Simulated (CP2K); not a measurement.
# Si2NH6O− (SMILES O[SiH2][N-][SiH3]) at PM3

What is the vertical singlet–triplet gap of Si2NH6O− at PM3? 

The results are computed with CP2K 2026.2.

3 further runs of the same task are left out: 3 set aside as unsound or not needed.

## 1. The system as given

Si2NH6O− has 10 atoms, charge -1, and is taken as a singlet. As SMILES, `O[SiH2][N-][SiH3]`. The coordinates come from a GFN2-xTB relaxation. This is one conformer, not always the lowest.

Bond lengths: O1–Si2 1.675 Å, Si2–N3 1.671 Å, N3–Si4 1.667 Å, O1–H5 0.953 Å, Si2–H6 1.493 Å, Si2–H7 1.494 Å, Si4–H8 1.491 Å, Si4–H9 1.501 Å, Si4–H10 1.501 Å. Some angles: O1–Si2–N3 107.8°, Si2–N3–Si4 135.3°, O1–Si2–H6 102.1°, O1–Si2–H7 102.5°, N3–Si2–H6 119.7°, N3–Si2–H7 118.7°, Si2–O1–H5 110.2°, N3–Si4–H8 108.2°, N3–Si4–H9 117.8°, N3–Si4–H10 118.6°.

## 2. Energy and gradient at PM3

File job.inp:

```
&global
 project_name job
 run_type ENERGY_FORCE
 print_level MEDIUM
&end global

&force_eval
 method Quickstep
 &dft
  charge -1
  multiplicity 1
  # Quickstep
  &qs
   method PM3
   eps_default 1.0E-10
   &se
    &coulomb
     cutoff [angstrom] 50
     rc_range [angstrom] 0
    &end coulomb
    &exchange
     cutoff [angstrom] 50
     rc_range [angstrom] 0
    &end exchange
   &end se
  &end qs
  &poisson
   periodic NONE
   poisson_solver ANALYTIC
  &end poisson
  &scf
   scf_guess ATOMIC
   eps_scf 1.0E-07
   max_scf 80
   added_mos 8
   &diagonalization
    algorithm STANDARD
   &end diagonalization
   &mixing
    method DIRECT_P_MIXING
    alpha 0.4
   &end mixing
  &end scf
  # extra output
  &print
   &moments
    periodic F
    reference COM
    max_moment 1
   &end moments
   &mo ON
    energies T
    occupation_numbers T
    ndigits 6
    &each
     qs_scf 0
    &end each
    add_last NUMERIC
   &end mo
   &hirshfeld OFF
   &end hirshfeld
  &end print
 &end dft
 &subsys
  # vacuum box
  &cell
   abc [angstrom] 16 17 16.2
   periodic NONE
  &end cell
  &coord
   UNIT bohr
   O     -2.7691291     2.6081055    -3.1919931
   Si    -0.3232754     2.1451604    -1.2379029
   N     -0.5394790    -0.7908126    -0.0962060
   Si     1.0952286    -2.5125610     1.9734032
   H     -3.7584574     1.1093259    -3.3143529
   H     -0.5431073     4.3440646     0.5147047
   H      1.8890080     2.8100039    -2.8606296
   H      0.0790661    -5.1407354     1.9264246
   H      0.9829977    -1.7534958     4.7049456
   H      3.8871477    -2.8190745     1.5816252
  &end coord
  &topology
   &center_coordinates
   &end center_coordinates
  &end topology
 &end subsys
 &print
  &forces ON
  &end forces
 &end print
&end force_eval
```

On the command line:

```
OMP_NUM_THREADS=1 cp2k.psmp -i job.inp > job.out 2>&1
```

Standard output:

```text
CP2K| version string:                                       CP2K version 2026.2
[...]
 GLOBAL| Method name                                                        CP2K
[...]
 GLOBAL| Run type                                                   ENERGY_FORCE
[...]
                             - Atoms:                                         10
[...]
                             - Spherical basis functions:                     22
[...]
 Number of electrons:                                                         26
[...]
     1 P_Mix/Diag. 0.40E+00    0.0     0.78781263       -20.7377276763 -2.07E+01
[...]
    23 DIIS/Diag.  0.57E-07    0.0     0.00000010       -25.5451260681 -1.78E-13
  *** SCF run converged in    23 steps ***
  Core-core repulsion energy [eV]:                           1264.68395559872647
  Core Hamiltonian energy [eV]:                             -1106.74674018220844
  Two-electron integral energy [eV]:                        -1706.11089303806034
  Electronic energy [eV]:                                   -1959.80218670123850
  Total energy [eV]:                                         -695.11823110251203
  Atomic reference energy [eV]:                               691.41180992323279
  Heat of formation [kcal/mol]:                               -85.47210966187124
[...]
 SE_DIPOLE| Moment [Debye]          0.03677073       0.04170510       0.04660935
 SE_DIPOLE| Derivative [a.u.]       0.00000000       0.00000000       0.00000000
 ENERGY| Total FORCE_EVAL ( QS ) energy [hartree]            -25.545126068075046
 FORCES| Atomic forces [hartree/bohr]
 FORCES|   Atom     x               y               z               |f|
 FORCES|      1 -3.29383499E-02 -5.89477946E-03 -2.15543964E-02   3.98029562E-02
 FORCES|      2  2.85623970E-02  1.58509052E-02  1.41127184E-02   3.55841332E-02
 FORCES|      3 -2.66751364E-02 -1.44575275E-02 -1.49922304E-02   3.38430196E-02
 FORCES|      4  1.60227234E-02 -3.77907851E-03  1.49489725E-02   2.22369260E-02
 FORCES|      5 -8.28295372E-04  5.19962608E-03 -2.55475751E-03   5.85226200E-03
 FORCES|      6  1.63226543E-03  8.83841949E-03  8.83443660E-03   1.26027465E-02
 FORCES|      7  1.10586913E-02  2.71929854E-03 -4.71009604E-03   1.23237268E-02
 FORCES|      8 -2.22813326E-03 -7.48916891E-03  6.44062667E-04   7.84009219E-03
 FORCES|      9 -6.78212822E-04  7.74215339E-04  6.19619716E-03   6.28110192E-03
 FORCES|     10  6.07205071E-03 -1.76191026E-03 -9.24906991E-04   6.38980286E-03
 FORCES| Sum     9.02056208E-17 -2.77555756E-16 -6.24500451E-17
 FORCES| Total atomic force                                       2.98453112E-16
[...]
```

Wall time 1 s (1 thread of Intel Xeon 6975P-C (Granite Rapids), shared host); peak memory 0.18 GiB.

## 3. The triplet, same level

File calc.inp:

```
&GLOBAL
 PROJECT_NAME calc
 RUN_TYPE ENERGY_FORCE
 PRINT_LEVEL MEDIUM
&END GLOBAL

&FORCE_EVAL
 METHOD QS
 &DFT
  CHARGE -1
  MULTIPLICITY 3
  UNRESTRICTED_KOHN_SHAM T
  &QS
   METHOD PM3
   EPS_DEFAULT 1.0E-10
   &SE
    &COULOMB
     CUTOFF [angstrom] 50
     RC_RANGE [angstrom] 0
    &END COULOMB
    &EXCHANGE
     CUTOFF [angstrom] 50
     RC_RANGE [angstrom] 0
    &END EXCHANGE
   &END SE
  &END QS
  ! cluster boundary conditions
  &POISSON
   PERIODIC NONE
   POISSON_SOLVER ANALYTIC
  &END POISSON
  ! SCF settings
  &SCF
   SCF_GUESS ATOMIC
   EPS_SCF 1.0E-07
   MAX_SCF 150
   &DIAGONALIZATION
    ALGORITHM STANDARD
   &END DIAGONALIZATION
   &MIXING
    METHOD DIRECT_P_MIXING
    ALPHA 0.4
   &END MIXING
  &END SCF
  ! extra output
  &PRINT
   &MOMENTS
    PERIODIC F
    REFERENCE COM
    MAX_MOMENT 1
   &END MOMENTS
   &MO ON
    ENERGIES T
    OCCUPATION_NUMBERS T
    NDIGITS 6
    &EACH
     QS_SCF 0
    &END EACH
    ADD_LAST NUMERIC
   &END MO
   &HIRSHFELD OFF
   &END HIRSHFELD
  &END PRINT
 &END DFT
 ! atoms, cell and kinds
 &SUBSYS
  ! vacuum box
  &CELL
   ABC 16 17 16.2
   PERIODIC NONE
  &END CELL
  &COORD
   UNIT bohr
   O     -2.7691291     2.6081055    -3.1919931
   Si    -0.3232754     2.1451604    -1.2379029
   N     -0.5394790    -0.7908126    -0.0962060
   Si     1.0952286    -2.5125610     1.9734032
   H     -3.7584574     1.1093259    -3.3143529
   H     -0.5431073     4.3440646     0.5147047
   H      1.8890080     2.8100039    -2.8606296
   H      0.0790661    -5.1407354     1.9264246
   H      0.9829977    -1.7534958     4.7049456
   H      3.8871477    -2.8190745     1.5816252
  &END COORD
  &TOPOLOGY
   &CENTER_COORDINATES
   &END CENTER_COORDINATES
  &END TOPOLOGY
 &END SUBSYS
 &PRINT
  &FORCES ON
  &END FORCES
 &END PRINT
&END FORCE_EVAL
```

On the command line:

```
OMP_NUM_THREADS=1 cp2k.psmp calc.inp > calc.out
```

Standard output:

```text
CP2K| version string:                                       CP2K version 2026.2
[...]
 GLOBAL| Method name                                                        CP2K
[...]
 GLOBAL| Run type                                                   ENERGY_FORCE
[...]
                             - Atoms:                                         10
[...]
                             - Spherical basis functions:                     22
[...]
 Number of electrons:                                                         14
[...]
     1 P_Mix/Diag. 0.40E+00    0.0     0.42549731       -20.7377276763 -2.07E+01
[...]
    85 DIIS/Diag.  0.75E-07    0.0     0.00000010       -25.5003810299 -3.91E-14
  *** SCF run converged in    85 steps ***
  Core-core repulsion energy [eV]:                           1264.68395559872647
  Core Hamiltonian energy [eV]:                             -1100.31323701315523
  Two-electron integral energy [eV]:                        -1716.54275055800645
  Electronic energy [eV]:                                   -1958.58461229215845
  Total energy [eV]:                                         -693.90065669343187
  Atomic reference energy [eV]:                               691.41180992323279
  Heat of formation [kcal/mol]:                               -57.39417453777222
[...]
 SE_DIPOLE| Moment [Debye]          0.16189419      -0.73513322       0.44379161
 SE_DIPOLE| Derivative [a.u.]       0.00000000       0.00000000       0.00000000
 ENERGY| Total FORCE_EVAL ( QS ) energy [hartree]            -25.500381029913861
 FORCES| Atomic forces [hartree/bohr]
 FORCES|   Atom     x               y               z               |f|
 FORCES|      1 -3.50821619E-02 -6.30180700E-04 -2.53870493E-02   4.33088615E-02
 FORCES|      2  1.81277424E-02  2.91282360E-02 -8.58563492E-04   3.43191828E-02
 FORCES|      3 -1.88157610E-02 -3.29488904E-03 -1.18973134E-02   2.25041156E-02
 FORCES|      4  1.81356624E-02 -2.69999670E-02  2.60397942E-02   4.16649895E-02
 FORCES|      5 -2.26294829E-04  6.15237271E-03 -2.54728421E-03   6.66269886E-03
 FORCES|      6  1.79623305E-03  7.05191059E-03  8.47478500E-03   1.11704018E-02
 FORCES|      7  1.02769534E-02  1.90666900E-03 -3.66292325E-03   1.10755661E-02
 FORCES|      8  1.21041226E-03 -1.17889879E-02  4.82440528E-03   1.27953203E-02
 FORCES|      9 -9.05712942E-04  4.41334111E-04  5.95016583E-03   6.03486248E-03
 FORCES|     10  5.48292710E-03 -1.96649777E-03 -9.36016657E-04   5.89963815E-03
 FORCES| Sum     2.60208521E-16 -3.33066907E-16 -6.93889390E-17
 FORCES| Total atomic force                                       4.28318648E-16
[...]
```

It took 1.1 s on 1 thread of Intel Xeon 6975P-C (Granite Rapids), shared host; peak memory 0.19 GiB.

## 4. Outcome

At PM3:

```
                                          quantity           value
                             singlet: total energy    -25.54513 Eh
                              singlet: HOMO energy        -2.45 eV
                              singlet: LUMO energy         5.38 eV
                            singlet: HOMO–LUMO gap         7.83 eV
singlet: heat of formation at this unrelaxed shape  -85.5 kcal/mol
                 singlet: largest force on an atom      2.047 eV/Å
                             triplet: total energy    -25.50038 Eh
       triplet: HOMO energy (highest over α and β)        -0.39 eV
triplet: heat of formation at this unrelaxed shape  -57.4 kcal/mol
                 triplet: largest force on an atom      2.227 eV/Å
  vertical energy of the triplet above the singlet        1.218 eV
```

**Reading.** At this shape the triplet lies 1.22 eV (117 kJ/mol) above the singlet. The largest force (singlet) is 2.05 eV/Å: the shape isn't a stationary point for this species at this level.
